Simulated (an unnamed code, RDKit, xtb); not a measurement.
**C5H9O2P: which of the isomers drawn lies lowest?**

Which of a sample of isomers of C5H9O2P is the most stable in the gas at 298.15 K, and what are its properties? The sample is small against all isomers, and the most stable one of this formula need not be in it.

Plan: many cheap relaxations first (GFN2-xTB), then density-functional screening, relaxation at PBE-D3(BJ)/def2-SVP, vibrations (at GFN2-xTB) and a final energy. The numbers are computed, not measured.

1 further run of the same task is left out (set aside as unsound or not needed).

### Step 1. Candidates

Isomers were taken from a list of plausible structures; this is a sample, not all of them. That gives 14 candidates.

| label | SMILES | spin |
| --- | --- | --- |
| c036 | C=C[P@](=O)(O)C1CC1 | singlet |
| c147 | COC(=O)[P@H]C1CC1 | singlet |
| c193 | CC#C[P@](=O)(O)CC | singlet |
| c397 | C=C(C)[P@H]C(=O)OC | singlet |
| c411 | COC(=O)[P@@]1C[C@H]1C | singlet |
| c524 | C#CC[P@](C)(=O)CO | singlet |
| c552 | C=C[P@](C)(=O)C(C)=O | singlet |
| c584 | C=C[C@@H]1C[P@]1(=O)CO | singlet |
| c687 | COC1=CC[P@H](=O)C1 | singlet |
| c719 | C#C[P@](=O)(O)C(C)C | singlet |
| c804 | CC(=O)P1(=O)CCC1 | singlet |
| c859 | C=CC[P@](=O)(O)C=C | singlet |
| c865 | O=C1CC[PH](=O)CC1 | singlet |
| c866 | COC1=C[P@H](=O)CC1 | singlet |

Candidates are built by distance geometry, with a force field where one applies, in up to four conformers (letters a to d).

### Step 2. Search with GFN2-xTB

All 43 starts are relaxed the same way. One of them, c147b (taken from a list of plausible isomers, embedded by distance geometry and MMFF94), in full:

start.xyz reads:

```xyz
17
c147b
C      3.340742     0.844829     0.811671
C      1.811874    -0.698194    -0.095525
C     -0.069977     0.028841    -2.039042
C     -1.357292    -0.245679    -2.710752
C     -1.317897     0.346854    -1.327525
O      2.682614     0.324176    -0.324604
O      1.598498    -1.155846     1.037450
P      0.916620    -1.439053    -1.471527
H      3.987092     0.096482     1.292110
H      3.978577     1.693472     0.472651
H      2.648228     1.291163     1.517645
H     -0.044059    -2.082227    -0.735129
H      0.534280     0.866730    -2.394521
H     -1.674281     0.402024    -3.520401
H     -1.714116    -1.247545    -2.801079
H     -1.557444     1.431828    -1.193772
H     -1.670976    -0.197978    -0.480236
```

Run with:

```bash
xtb start.xyz --gfn 2 --opt
```

Output (excerpt; [...] marks lines left out):

```text
* xtb version 6.7.1
[...]
          :  # basis functions                  47          :
[...]
          :  # electrons                        46          :
[...]
          :  Hamiltonian                  GFN2-xTB          :
[...]
          :  net charge                          0          :
          :  unpaired electrons                  0          :
[...]
   *** convergence criteria satisfied after 11 iterations ***
[...]
   *** GEOMETRY OPTIMIZATION CONVERGED AFTER 21 ITERATIONS ***
[...]
   *** convergence criteria satisfied after 3 iterations ***
[...]
         ::                     SUMMARY                     ::
         :::::::::::::::::::::::::::::::::::::::::::::::::::::
         :: total energy             -25.916636435834 Eh    ::
         :: gradient norm              0.000649537587 Eh/a0 ::
         :: HOMO-LUMO gap              3.836099562120 eV    ::
         ::.................................................::
         :: SCC energy               -26.195700766156 Eh    ::
         :: -> isotropic ES            0.041992287792 Eh    ::
         :: -> anisotropic ES          0.000657948176 Eh    ::
         :: -> anisotropic XC          0.007652130465 Eh    ::
         :: -> dispersion             -0.011966241125 Eh    ::
         :: repulsion energy           0.279064330322 Eh    ::
         :: add. restraining           0.000000000000 Eh    ::
         :: total charge              -0.000000000000 e     ::
         :::::::::::::::::::::::::::::::::::::::::::::::::::::
[...]
        23        2.0000           -0.3900053             -10.6126 (HOMO)
        24                         -0.2490313              -6.7765 (LUMO)
[...]
     #   Z          covCN         q      C6AA      α(0)
     1   6 C        3.653     0.031    20.352     6.478
     2   6 C        2.666     0.337    21.283     7.549
     3   6 C        3.805    -0.018    20.889     6.507
     4   6 C        3.839    -0.063    21.678     6.624
     5   6 C        3.830    -0.061    21.653     6.621
     6   8 O        1.778    -0.247    18.081     5.742
     7   8 O        0.877    -0.394    21.556     6.225
     8  15 P        2.983    -0.086   164.118    23.015
     9   1 H        0.924     0.069     2.102     2.267
    10   1 H        0.925     0.072     2.065     2.247
    11   1 H        0.924     0.064     2.157     2.297
    12   1 H        0.977     0.074     2.034     2.228
    13   1 H        0.926     0.052     2.299     2.371
    14   1 H        0.926     0.042     2.417     2.431
[...]
molecular dipole:
                 x           y           z       tot (Debye)
 q only:       -0.116       0.833      -0.459
   full:       -0.183       1.100      -0.278       2.922
molecular quadrupole (traceless):
[...]
          | TOTAL ENERGY              -25.916636435834 Eh   |
          | GRADIENT NORM               0.000649537587 Eh/α |
          | HOMO-LUMO GAP               3.836099562120 eV   |
           -------------------------------------------------
[...]
```

### Step 3. Distinct minima at GFN2-xTB

43 of the 43 relaxations converged; 4 ended on a minimum already found. 39 distinct structures remain, the lowest 22 here:

| label | start | SMILES after | spin | energy (kcal/mol) |
| --- | --- | --- | --- | --- |
| c865a | drawn | O=C1CC[PH](=O)CC1 | singlet | 0.0 |
| c865b | drawn | O=C1CC[PH](=O)CC1 | singlet | 0.9 |
| c866b | drawn | COC1=C[P@H](=O)CC1 | singlet | 9.1 |
| c687a | drawn | COC1=CC[P@H](=O)C1 | singlet | 11.1 |
| c866c | drawn | COC1=C[P@H](=O)CC1 | singlet | 12.5 |
| c687b | drawn | COC1=CC[P@H](=O)C1 | singlet | 13.6 |
| c036b | drawn | C=C[P@](=O)(O)C1CC1 | singlet | 14.7 |
| c036a | drawn | C=C[P@](=O)(O)C1CC1 | singlet | 15.9 |
| c036c | drawn | C=C[P@](=O)(O)C1CC1 | singlet | 16.8 |
| c193a | drawn | CC#C[P@](=O)(O)CC | singlet | 16.9 |
| c804b | drawn | CC(=O)P1(=O)CCC1 | singlet | 20.7 |
| c859d | drawn | C=CC[P@](=O)(O)C=C | singlet | 21.3 |
| c859b | drawn | C=CC[P@](=O)(O)C=C | singlet | 21.3 |
| c859a | drawn | C=CC[P@](=O)(O)C=C | singlet | 21.5 |
| c804a | drawn | CC(=O)P1(=O)CCC1 | singlet | 21.9 |
| c859c | drawn | C=CC[P@](=O)(O)C=C | singlet | 22.3 |
| c719d | drawn | C#C[P@](=O)(O)C(C)C | singlet | 23.3 |
| c719c | drawn | C#C[P@](=O)(O)C(C)C | singlet | 23.4 |
| c552a | drawn | C=C[P@](C)(=O)C(C)=O | singlet | 33.2 |
| c552b | drawn | C=C[P@](C)(=O)C(C)=O | singlet | 34.0 |
| c552c | drawn | C=C[P@](C)(=O)C(C)=O | singlet | 36.2 |
| c411a | drawn | COC(=O)[P@@]1C[C@H]1C | singlet | 43.7 |

### Step 4. Single points on the low minima

A choice of the minima (the low ones first, few conformers of a pattern, up to a cap) and the lowest that fell apart get a single point at r2SCAN-D4/def2-SVP on the tight-binding geometry, and one at HF/STO-3G for comparison. The lowest singlets are also tried as triplets at the same geometry (label ending in t). Within 30 kcal/mol but not screened, among others: c036c, c859a, c859c. The first, c865a:

input.yaml reads:

```yaml
crystal:
  periodic: [false, false, false]
  atoms:
    - {symbol: C, position_ang: [0.169603, -1.069835, -0.837527]}
    - {symbol: C, position_ang: [-1.074066, -0.253370, -1.126910]}
    - {symbol: C, position_ang: [-1.971331, -0.189877, 0.107261]}
    - {symbol: C, position_ang: [0.482118, -0.402644, 1.551941]}
    - {symbol: C, position_ang: [1.119712, -0.445585, 0.164925]}
    - {symbol: O, position_ang: [0.380217, -2.135076, -1.353791]}
    - {symbol: O, position_ang: [-1.831422, 0.532779, 2.798113]}
    - {symbol: P, position_ang: [-1.090033, 0.528468, 1.537789]}
    - {symbol: H, position_ang: [-1.612177, -0.713086, -1.958743]}
    - {symbol: H, position_ang: [-0.777155, 0.757784, -1.413724]}
    - {symbol: H, position_ang: [-2.870565, 0.400846, -0.087324]}
    - {symbol: H, position_ang: [-2.296599, -1.190039, 0.412254]}
    - {symbol: H, position_ang: [-0.713383, 1.796053, 1.084261]}
    - {symbol: H, position_ang: [0.243470, -1.409857, 1.909373]}
    - {symbol: H, position_ang: [1.156117, 0.052055, 2.282884]}
    - {symbol: H, position_ang: [1.359625, 0.569941, -0.157432]}
    - {symbol: H, position_ang: [2.039399, -1.034093, 0.193036]}
basis:
  gaussian:
    orbitals: def2-SVP
total_charge: 0
magnetization:
  spin_polarized: false
hamiltonian:
  xc: {name: r2SCAN}
  dispersion: d4
scf:
  lower_state_search: "off"
```

Run with:

```bash
dft run input.yaml --threads 2 --pin off --max-ram 5220MiB --events-out events.jsonl --progress --plain --runs-dir runs
```

Output (excerpt; [...] marks lines left out):

```text
Warning: RAYON_NUM_THREADS=2 ignored (pool sized by the plan → 2); use --threads N
Functional definition: r2SCAN
  name "r2SCAN"
[...]
1805 factors; their error is unknown
[...]
mean field -18699.09804786 eV, -687.1791785550 hartree, gradient 5.3e-6 eV, S^2 0.000000; 0 other end points of the search recorded, 0 dependent functions left out
reference -18699.09805785 eV, -687.1791789220 hartree; 35, 35 occupied and 126, 126 virtual orbitals, 1805 factors
Total energy: -18699.22697287 eV, -687.1839164617 hartree
Checks for a lower state left out: stability, starts, cluster_reference, orbital_swaps, neighbouring_geometries, increment
```

It took 4.8 s on 2 threads of Intel Xeon at 2.70GHz, shared host.

Relative energies in kcal/mol, each column from its lowest structure that stays in one piece:

| label | SMILES | spin | GFN2-xTB | HF/STO-3G | r2SCAN-D4/def2-SVP |
| --- | --- | --- | --- | --- | --- |
| c865a | O=C1CC[PH](=O)CC1 | singlet | 0.0 | 0.0 | 0.0 |
| c865b | O=C1CC[PH](=O)CC1 | singlet | 0.9 | 2.2 | 0.5 |
| c859d | C=CC[P@](=O)(O)C=C | singlet | 21.3 | 59.6 | 12.4 |
| c859b | C=CC[P@](=O)(O)C=C | singlet | 21.3 | 60.0 | 13.1 |
| c036b | C=C[P@](=O)(O)C1CC1 | singlet | 14.7 | 53.5 | 13.2 |
| c804b | CC(=O)P1(=O)CCC1 | singlet | 20.7 | 13.5 | 13.4 |
| c036a | C=C[P@](=O)(O)C1CC1 | singlet | 15.9 | 53.8 | 13.9 |
| c804a | CC(=O)P1(=O)CCC1 | singlet | 21.9 | 14.3 | 16.1 |
| c866b | COC1=C[P@H](=O)CC1 | singlet | 9.1 | 15.4 | 16.4 |
| c193a | CC#C[P@](=O)(O)CC | singlet | 16.9 | 44.4 | 16.6 |
| c687a | COC1=CC[P@H](=O)C1 | singlet | 11.1 | 15.0 | 19.3 |
| c866c | COC1=C[P@H](=O)CC1 | singlet | 12.5 | 20.0 | 21.6 |
| c687b | COC1=CC[P@H](=O)C1 | singlet | 13.6 | 18.4 | 23.4 |
| c719c | C#C[P@](=O)(O)C(C)C | singlet | 23.4 | 53.0 | 25.3 |
| c719d | C#C[P@](=O)(O)C(C)C | singlet | 23.3 | 53.2 | 25.3 |
| c865at | O=C1CC[PH](=O)CC1 | triplet | – | – | 81.6 |
| c859dt | C=CC[P@](=O)(O)C=C | triplet | – | – | 106.8 |

### Step 5. Refinement at PBE-D3(BJ)/def2-SVP

6 candidates are relaxed at PBE-D3(BJ)/def2-SVP (chosen among the lowest in one piece, one conformer a pattern). The first, c865a:

input.yaml, as its differences from that of step 4:

```diff
@@ -1 +1,4 @@
+basis:
+  gaussian:
+    orbitals: def2-SVP
 crystal:
@@ -20,11 +23,8 @@
     - {symbol: H, position_ang: [2.039399, -1.034093, 0.193036]}
-basis:
-  gaussian:
-    orbitals: def2-SVP
 total_charge: 0
-magnetization:
-  spin_polarized: false
 hamiltonian:
-  xc: {name: r2SCAN}
-  dispersion: d4
+  xc: {name: PBE}
+  dispersion: d3bj
+relax:
+  f_tol: 0.006
 scf:
```

Run with:

```bash
dft run input.yaml --threads 2 --pin off --max-ram 5220MiB --events-out events.jsonl --progress --plain --runs-dir runs
```

Output (excerpt; [...] marks lines left out):

```text
Warning: RAYON_NUM_THREADS=2 ignored (pool sized by the plan → 2); use --threads N
[...]
Functional definition: PBE
  name "PBE"
[...]
1805 factors; their error is unknown
[...]
mean field -18689.24701439 eV, -686.8171597524 hartree, gradient 3.7e-6 eV, S^2 0.000000; 0 other end points of the search recorded, 0 dependent functions left out
[...]
reference -18689.24704804 eV, -686.8171609887 hartree; 35, 35 occupied and 126, 126 virtual orbitals, 1805 factors
relax step   1: F+E_penalty+E_count = -18689.76272861 eV  Δ(F+E_penalty+E_count) = +0.000e0 eV  max|allowed force component| = 2.763e0 eV/Å  Δτ_max = 0.0000 Å  (20 SCF iters, accepted)
[...]
relax step   3: F+E_penalty+E_count = -18689.96156963 eV  Δ(F+E_penalty+E_count) = -3.040e-2 eV  max|allowed force component| = 5.305e-1 eV/Å  Δτ_max = 0.0492 Å  (21 SCF iters, accepted)
[...]
Atom 8 at    -1.647835    -0.806393    -1.942808 Å, force     0.000312    -0.000253     0.000131 eV/Å
Atom 9 at    -0.866476     0.733685    -1.479283 Å, force    -0.000031    -0.000674    -0.000484 eV/Å
Atom 10 at    -2.911343     0.377981    -0.042395 Å, force     0.000490     0.000131     0.000135 eV/Å
Atom 11 at    -2.296928    -1.205412     0.492783 Å, force    -0.000139     0.000308     0.001218 eV/Å
Atom 12 at    -0.654311     1.821512     0.989845 Å, force     0.000558     0.000411    -0.000877 eV/Å
Atom 13 at     0.171306    -1.420564     1.946318 Å, force    -0.000958     0.000379     0.000747 eV/Å
Atom 14 at     1.133354     0.025417     2.339589 Å, force    -0.000323     0.000202    -0.000357 eV/Å
Atom 15 at     1.453929     0.531496    -0.112732 Å, force     0.000348    -0.000690    -0.000271 eV/Å
Atom 16 at     2.031327    -1.126978     0.223855 Å, force    -0.000297    -0.000215    -0.000224 eV/Å
Dipole moment:     0.228190     0.203982    -0.357292 e Å
Checks for a lower state left out: stability, starts, cluster_reference, orbital_swaps, neighbouring_geometries, increment
```

Wall time 38 s (2 threads of Intel Xeon at 2.70GHz, shared host).

Energy change by step (eV): 0.0000, -0.1684, -0.1988, -0.2081, -0.2104, -0.2142, -0.2168, -0.2180, -0.2181, -0.2181.

After the run. Some bond lengths: C1–C2 1.531 Å, C2–C3 1.540 Å, C1–C5 1.531 Å, C4–C5 1.540 Å, C1–O6 1.219 Å, C3–P8 1.842 Å, C4–P8 1.842 Å, O7–P8 1.510 Å, C2–H9 1.107 Å, C2–H10 1.114 Å, C3–H11 1.109 Å, C3–H12 1.111 Å, P8–H13 1.450 Å, C4–H14 1.111 Å, C4–H15 1.109 Å, C5–H16 1.114 Å. Some angles: C1–C2–C3 114.3°, C2–C1–C5 116.4°, C2–C1–O6 121.8°, C5–C1–O6 121.8°, C2–C3–P8 113.0°, C1–C5–C4 114.3°, C5–C4–P8 113.0°, C3–P8–C4 100.7°, C3–P8–O7 116.9°, C4–P8–O7 116.9°.

### Step 6. Ranking at PBE-D3(BJ)/def2-SVP

| label | spin | r2SCAN-D4/def2-SVP (kcal/mol) | PBE-D3(BJ)/def2-SVP, relaxed (kcal/mol) | time |
| --- | --- | --- | --- | --- |
| c865a | singlet | 0.0 | 0.0 | 38 s |
| c804b | singlet | 13.4 | 11.9 | 93 s |
| c859d | singlet | 12.4 | 14.1 | 77 s |
| c036b | singlet | 13.2 | 15.4 | 75 s |
| c866b | singlet | 16.4 | 17.5 | 39 s |
| c193a | singlet | 16.6 | 19.9 | 48 s |

c865a: Some bond lengths: C1–C2 1.531 Å, C2–C3 1.540 Å, C1–C5 1.531 Å, C4–C5 1.540 Å, C1–O6 1.219 Å, C3–P8 1.842 Å, C4–P8 1.842 Å, O7–P8 1.510 Å, C2–H9 1.107 Å, C2–H10 1.114 Å, C3–H11 1.109 Å, C3–H12 1.111 Å, P8–H13 1.450 Å, C4–H14 1.111 Å, C4–H15 1.109 Å, C5–H16 1.114 Å. Some angles: C1–C2–C3 114.3°, C2–C1–C5 116.4°, C2–C1–O6 121.8°, C5–C1–O6 121.8°, C2–C3–P8 113.0°, C1–C5–C4 114.3°, C5–C4–P8 113.0°, C3–P8–C4 100.7°, C3–P8–O7 116.9°, C4–P8–O7 116.9°.

c804b: Some bond lengths: C1–C2 1.503 Å, C3–C4 1.555 Å, C4–C5 1.555 Å, C2–O6 1.218 Å, C2–P8 1.920 Å, C3–P8 1.865 Å, C5–P8 1.863 Å, O7–P8 1.514 Å, C1–H9 1.111 Å, C1–H10 1.106 Å, C1–H11 1.110 Å, C3–H12 1.109 Å, C3–H13 1.107 Å, C4–H14 1.106 Å, C4–H15 1.108 Å, C5–H16 1.107 Å. Some angles: C1–C2–O6 125.4°, C1–C2–P8 113.8°, O6–C2–P8 120.8°, C3–C4–C5 98.9°, C4–C3–P8 88.4°, C4–C5–P8 88.4°, C2–P8–C3 103.7°, C2–P8–C5 103.6°, C2–P8–O7 112.9°, C3–P8–C5 78.7°.

c859d: Bond lengths: C1–C2 1.345 Å, C2–C3 1.499 Å, C4–C5 1.345 Å, C3–P8 1.839 Å, C4–P8 1.816 Å, O6–P8 1.507 Å, O7–P8 1.660 Å, C1–H9 1.103 Å, C1–H10 1.101 Å, C2–H11 1.104 Å, C3–H12 1.112 Å, C3–H13 1.110 Å, O7–H14 0.978 Å, C4–H15 1.103 Å, C5–H16 1.104 Å, C5–H17 1.102 Å. Some angles: C1–C2–C3 124.9°, C2–C3–P8 114.2°, C5–C4–P8 119.3°, C3–P8–C4 107.3°, C3–P8–O6 116.3°, C3–P8–O7 98.6°, C4–P8–O6 113.2°, C4–P8–O7 104.2°, O6–P8–O7 115.6°, C1–C2–H11 119.6°.

c036b: Some bond lengths: C1–C2 1.345 Å, C3–C4 1.518 Å, C3–C5 1.518 Å, C4–C5 1.501 Å, C2–P8 1.815 Å, C3–P8 1.802 Å, O6–P8 1.511 Å, O7–P8 1.656 Å, C1–H9 1.103 Å, C1–H10 1.102 Å, C2–H11 1.104 Å, O7–H12 0.978 Å, C3–H13 1.102 Å, C4–H14 1.101 Å, C4–H15 1.102 Å, C5–H16 1.101 Å. Some angles: C1–C2–P8 119.8°, C3–C4–C5 60.4°, C4–C3–C5 59.3°, C4–C3–P8 116.5°, C5–C3–P8 116.4°, C3–C5–C4 60.4°, C2–P8–C3 108.1°, C2–P8–O6 112.8°, C2–P8–O7 103.7°, C3–P8–O6 114.4°.

### Step 7. Harmonic analysis of the finalists

The lowest few in one piece go on as finalists (c036b, c866b, c193a drop out). In this search the thermal terms come from GFN2-xTB at its own nearest minimum. The first, c865a:

start.xyz reads:

```xyz
17
c865a
C      0.220478    -1.022983    -0.916595
C     -1.110034    -0.293079    -1.122029
C     -1.982368    -0.198646     0.143483
C      0.454700    -0.411070     1.578700
C      1.127251    -0.488039     0.195531
O      0.556275    -1.956069    -1.624864
O     -1.862188     0.663255     2.869409
P     -1.103608     0.570350     1.567580
H     -1.647835    -0.806393    -1.942808
H     -0.866476     0.733685    -1.479283
H     -2.911343     0.377981    -0.042395
H     -2.296928    -1.205412     0.492783
H     -0.654311     1.821512     0.989845
H      0.171306    -1.420564     1.946318
H      1.133354     0.025417     2.339589
H      1.453929     0.531496    -0.112732
H      2.031327    -1.126978     0.223855
```

Run with:

```bash
xtb start.xyz --gfn 2 --ohess tight
```

Output (excerpt; [...] marks lines left out):

```text
* xtb version 6.7.1
[...]
          :  # basis functions                  47          :
[...]
          :  # electrons                        46          :
[...]
          :  Hamiltonian                  GFN2-xTB          :
[...]
          :  net charge                          0          :
          :  unpaired electrons                  0          :
[...]
   *** convergence criteria satisfied after 11 iterations ***
[...]
   *** GEOMETRY OPTIMIZATION CONVERGED AFTER 12 ITERATIONS ***
[...]
   *** convergence criteria satisfied after 3 iterations ***
[...]
         ::                     SUMMARY                     ::
         :::::::::::::::::::::::::::::::::::::::::::::::::::::
         :: total energy             -25.994148507149 Eh    ::
         :: gradient norm              0.000076466047 Eh/a0 ::
         :: HOMO-LUMO gap              3.790979401421 eV    ::
         ::.................................................::
         :: SCC energy               -26.282440566154 Eh    ::
         :: -> isotropic ES            0.054417907763 Eh    ::
         :: -> anisotropic ES          0.003242742566 Eh    ::
         :: -> anisotropic XC          0.008962611537 Eh    ::
         :: -> dispersion             -0.013659465269 Eh    ::
         :: repulsion energy           0.288292059005 Eh    ::
         :: add. restraining           0.000000000000 Eh    ::
         :: total charge               0.000000000000 e     ::
         :::::::::::::::::::::::::::::::::::::::::::::::::::::
[...]
        23        2.0000           -0.4134025             -11.2493 (HOMO)
        24                         -0.2740864              -7.4583 (LUMO)
[...]
molecular dipole:
                 x           y           z       tot (Debye)
 q only:        0.471       0.579      -0.713
   full:        0.593       0.717      -0.901       3.292
molecular quadrupole (traceless):
[...]
          | TOTAL ENERGY              -25.994148507155 Eh   |
          | TOTAL ENTHALPY            -25.852299134480 Eh   |
          | TOTAL FREE ENERGY         -25.894315838960 Eh   |
          | GRADIENT NORM               0.000076474920 Eh/α |
[...]
```

### Step 8. Thermal terms of the finalists

As xtb prints them, at 298.15 K, with its own treatment of low modes:

| label | SMILES | spin | lowest mode (cm⁻¹) | zero-point (kcal/mol) | G − E (kcal/mol) |
| --- | --- | --- | --- | --- | --- |
| c865a | O=C1CC[PH](=O)CC1 | singlet | 66 | 83.3 | 62.6 |
| c804b | CC(=O)P1(=O)CCC1 | singlet | 9 | 82.6 | 60.7 |
| c859d | C=CC[P@](=O)(O)C=C | singlet | 50 | 80.7 | 58.2 |

### Step 9. The final energy

Single points at CCSD(T)/def2-SVP + MP2/def2-TZVPP - MP2/def2-SVP on the refined geometries decide the order.

c865a, CCSD(T)/def2-SVP:

input.yaml reads:

```yaml
crystal:
  periodic: [false, false, false]
  atoms:
    - symbol: C
      position_ang: [0.220478, -1.022983, -0.916595]
    - symbol: C
      position_ang: [-1.110034, -0.293079, -1.122029]
    - symbol: C
      position_ang: [-1.982368, -0.198646, 0.143483]
    - symbol: C
      position_ang: [0.454700, -0.411070, 1.578700]
    - symbol: C
      position_ang: [1.127251, -0.488039, 0.195531]
    - symbol: O
      position_ang: [0.556275, -1.956069, -1.624864]
    - symbol: O
      position_ang: [-1.862188, 0.663255, 2.869409]
    - symbol: P
      position_ang: [-1.103608, 0.570350, 1.567580]
    - symbol: H
      position_ang: [-1.647835, -0.806393, -1.942808]
    - symbol: H
      position_ang: [-0.866476, 0.733685, -1.479283]
    - symbol: H
      position_ang: [-2.911343, 0.377981, -0.042395]
    - symbol: H
      position_ang: [-2.296928, -1.205412, 0.492783]
    - symbol: H
      position_ang: [-0.654311, 1.821512, 0.989845]
    - symbol: H
      position_ang: [0.171306, -1.420564, 1.946318]
    - symbol: H
      position_ang: [1.133354, 0.025417, 2.339589]
    - symbol: H
      position_ang: [1.453929, 0.531496, -0.112732]
    - symbol: H
      position_ang: [2.031327, -1.126978, 0.223855]
basis:
  gaussian: {orbitals: def2-SVP}
magnetization: {spin_polarized: false, initial_magnetization: 0}
correlation: {method: ccsd_t, frozen_orbitals: {P: 5, O: 1, C: 1, H: 0}}
```

Run with:

```bash
dft run input.yaml --threads 2 --pin off --max-ram 5220MiB --events-out events.jsonl --progress --plain --runs-dir runs
```

Output (excerpt; [...] marks lines left out):

```text
Warning: RAYON_NUM_THREADS=2 ignored (pool sized by the plan → 2); use --threads N
Functional definition: HF
  name "HF"
[...]
1618 factors; integrals over basis functions are off by at most 1.1e-3 eV
[...]
mean field -18631.12969763 eV, -684.6813877545 hartree, gradient 2.0e-6 eV, S^2 0.000000; 0 other end points of the search recorded, 0 dependent functions left out
12 core orbitals not correlated: weight in the atoms' cores, before any rotation towards them, 1.000 or more for the frozen orbitals, at most 0.000 for the correlated occupied ones
reference -18631.12969763 eV, -684.6813877545 hartree; 23, 23 occupied and 126, 126 virtual orbitals, 1618 factors
second order -31.94685557 eV of doubles, -0.00000000 eV of singles
cycle   1  -32.50365043 eV  change   -5.6e-1 eV  update   1.5e-1
[...]
cycle   9  -33.64429375 eV  change   -1.5e-5 eV  update   4.8e-5
perturbative correction -1.15514848 eV, -0.0424509238 hartree
Total energy: -18665.92913986 eV, -685.9602436688 hartree
```

Wall time 93 s (2 threads of Intel Xeon at 2.70GHz, shared host); peak memory 1.8 GiB.

[end of part 1 of 2]
